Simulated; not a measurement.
# Cs3Sc: a trial structure relaxed, part 2 of 2

Aim: relax Cs3Sc from this start, Cu3Pd type (P4/mmm, No. 123), and see where it ends.

DFT PBE, scalar-relativistic, plane waves, PAW. Earlier steps stand in the parts before.

### Step 4. The relaxation

Contents of input.yaml:

```yaml
crystal:
  lattice:
    - [6.6587445719, 0.0, 0.0]
    - [0.0, 6.6587445719, 0.0]
    - [0.0, 0.0, 6.6587445719]
  atoms:
    - { symbol: Cs, position: [0.0, 0.5, 0.5] }
    - { symbol: Cs, position: [0.5, 0.0, 0.5] }
    - { symbol: Cs, position: [0.5, 0.5, 0.0] }
    - { symbol: Sc, position: [0.0, 0.0, 0.0] }
basis:
  ecutwfc: 420
kpoints:
  mp_grid: { grid: [8, 8, 8] }
hamiltonian:
  xc: pbe
scf:
  occupations: { method: gaussian, width: 0.1 }
output:
  forces: true
  stress: true
  eigenvalues: true
relax:
  adjacent_minimum: "off"
  f_tol: 0.01
  max_steps: 80
  cell: { stress_tol: 0.05 }
```

On the command line:

```bash
dft run input.yaml --threads 1 --pin off --max-ram 2560MiB --backend cpu --events-out ev --progress --plain --runs-dir out
```

The log of the run (excerpt; [...] marks lines left out):

```text
Warning: RAYON_NUM_THREADS=1 ignored (pool sized by the plan → 1); use --threads N
band count auto-derived: 24, from the close of a first SCF at 23 (N_el = 38.0; filled up to band 19; 23 by the electrons, moments and atoms)
[...]
Pseudopotentials: kind: paw
Pseudopotential: Cs, paw, valence charge 9, recommended cutoff 420 eV (normal), Cs.paw
Pseudopotential: Sc, paw, valence charge 11, recommended cutoff 420 eV (normal), Sc.paw
Functional definition: PBE
[...]
Crystal: 4 atoms, lattice volume = 295.241 Å³
Basis set: ecut = 420 eV, 5743 PW (Γ), exchange–correlation on 90×90×90 points (8 copies of the dense FFT grid, shifted against one another)
Bands: 23, of which v1, the nominal top of the filled ones, is band 19 counted from 1 (18 counted from 0)
Symmetry: 48 space group operations
Space group: Pm-3m (ITA 221), of the structure as read, at distance tolerance 6.7e-5 Å
k-points: 35 of 512
[...]
  atom   1  Cs     0.00000000    -0.00000000    -0.00000000
  atom   2  Cs     0.00000000    -0.00000000    -0.00000000
  atom   3  Cs     0.00000000    -0.00000000     0.00000000
  atom   4  Sc     0.00000000    -0.00000000     0.00000000
[...]
--- Stress (GPa, compression-positive) ---
        0.014522      -0.000000       0.000000
        0.000000       0.014522       0.000000
        0.000000       0.000000       0.014522
  P = ⅓ Tr σ = 0.0145 GPa (0.145 kbar)
--- Band table (eV; the first three rows and the last of 35) ---
[... band rows left out ...]
[...]
--- Relaxed structure (1 steps of the walk, 1 accepted, 1 SCFs on fresh bases) ---
  F+E_penalty+E_count = -19145.30648186 eV   max|allowed force component| = 7.215e-30 eV/Å   (the final SCF, on the basis selected at the relaxed cell)
  cell:  # Å, volume = 295.2413 Å³
    - [6.6587445719, 0.0, 0.0]
    - [0.0, 6.6587445719, 0.0]
    - [0.0, 0.0, 6.6587445719]
  atoms:
    - { symbol: Cs, position: [0.0, 0.5, 0.5] }
    - { symbol: Cs, position: [0.5, 0.0, 0.5] }
    - { symbol: Cs, position: [0.5, 0.5, 0.0] }
    - { symbol: Sc, position: [0.0, 0.0, 0.0] }
```

Wall time 44 s (1 thread of Intel Xeon Platinum 8375C at 2.90GHz (Ice Lake), shared host); peak memory 0.65 GiB.

Relaxation path:

| step | E - E(step 1) (eV/cell) | largest force component (eV/Å) | pressure (GPa) | volume (Å³) |
| --- | --- | --- | --- | --- |
| 1 | 0.0000 | 0.0000 | 0.01 | 295.24 |
| 2 | 0.0000 | 0.0000 | 0.01 | 295.24 |

Step 1 is the start. Step 2 repeats the geometry before it on a plane-wave basis chosen anew for that cell, so its energy need not be comparable with the rows above.

|  | before | after | change |
| --- | --- | --- | --- |
| a (Å) | 6.659 | 6.659 | 0.0 % |
| b (Å) | 6.659 | 6.659 | 0.0 % |
| c (Å) | 6.659 | 6.659 | 0.0 % |
| volume (Å³/atom) | 73.81 | 73.81 | 0.0 % |
| shortest distance (Å) | 4.708 | 4.708 | 0.0 % |
| space group (0.01 Å) | Pm-3m | Pm-3m | same |

The run keeps the 48 symmetry operations of the start, so it could not have lowered the symmetry.

### Step 5. Variant: occupations.method methfessel_paxton, occupations.width 0.3

input.yaml, as its differences from that of step 4:

```diff
@@ -17,11 +17,6 @@
 scf:
-  occupations: { method: gaussian, width: 0.1 }
+  occupations: { method: methfessel_paxton, width: 0.3 }
 output:
   forces: true
+  eigenvalues: true
   stress: true
-  eigenvalues: true
-relax:
-  adjacent_minimum: "off"
-  f_tol: 0.01
-  max_steps: 80
-  cell: { stress_tol: 0.05 }
```

On the command line:

```bash
dft run input.yaml --threads 1 --pin off --max-ram 2560MiB --backend cpu --events-out ev --progress --plain --runs-dir out
```

The log of the run (excerpt; [...] marks lines left out):

```text
Warning: RAYON_NUM_THREADS=1 ignored (pool sized by the plan → 1); use --threads N
band count auto-derived: 25 (N_el = 38.0; filled up to band 19; 23 by the electrons, moments and atoms)
[...]
[... 4 set-up lines as earlier in the session ...]
[...]
Crystal: 4 atoms, lattice volume = 295.241 Å³
Basis set: ecut = 420 eV, 5743 PW (Γ), exchange–correlation on 90×90×90 points (8 copies of the dense FFT grid, shifted against one another)
Bands: 25, of which v1, the nominal top of the filled ones, is band 19 counted from 1 (18 counted from 0)
[... 2 set-up lines as earlier in the session ...]
k-points: 35 of 512
[...]
SCF converged after 9 iterations
Stability not checked: this state was not tested for a lower state beside it, because cold or Methfessel-Paxton smearing, or corrected tetrahedra, fill the levels in a way that the test cannot read (fill_not_monotonic; see scf.lower_state_search)
Free energy (F): -19145.268775 eV
[...]
E sigma→0 (E₀):  -19145.258033 eV
Entropy (-TS):   -0.042968 eV (-10.742 meV/atom)
Fermi energy:    3.661285 eV
[...]
--- Forces (eV/Å), atoms counted from 1 ---
  atom   1  Cs     0.00000000     0.00000000     0.00000000
  atom   2  Cs     0.00000000    -0.00000000     0.00000000
  atom   3  Cs     0.00000000    -0.00000000    -0.00000000
  atom   4  Sc    -0.00000000     0.00000000     0.00000000
[...]
--- Stress (GPa, compression-positive) ---
        0.025192       0.000000       0.000000
        0.000000       0.025192       0.000000
        0.000000       0.000000       0.025192
  P = ⅓ Tr σ = 0.0252 GPa (0.252 kbar)
--- Band table (eV; the first three rows and the last of 35) ---
[...]
```

Run time: 20 s. Hardware: 1 thread of Intel Xeon Platinum 8375C at 2.90GHz (Ice Lake), shared host; peak memory 0.65 GiB.

```tsv
run	ending	energy change	pressure (GPa)	gap (eV)	force (eV/Å)	cycles	time
step 4	converged	0	0.0	0.00	0.00	-	44 s
variant	converged	+4.4 meV/atom (σ→0)	0.0	0.00	0.00	9	20 s
```

Changing the smearing moves the energy by +4.4 meV/atom (σ→0 values). These settings are too coarse to quote as the system's properties.

### Step 6. Results

This closing draws on all 2 parts. Changes of volume or cell count from the first structure of part 1.

Formation energies count from the elements, computed with the same settings in runs not shown here.

```
                          quantity                                                                      value
                              cell  a = 6.659 Å, b = 6.659 Å, c = 6.659 Å, α = 90.00°, β = 90.00°, γ = 90.00°
                       space group                                                            Pm-3m (No. 221)
                            volume                                                              73.81 Å³/atom
                   gap on the mesh                                                               none (metal)
formation energy from the elements                                                             +0.707 eV/atom
```

The structure ended in another space group than at the start: P4/mmm to Pm-3m. The formation energy of +0.71 eV/atom is positive, so the elements lie lower than this structure; another structure of the compound can lie lower.
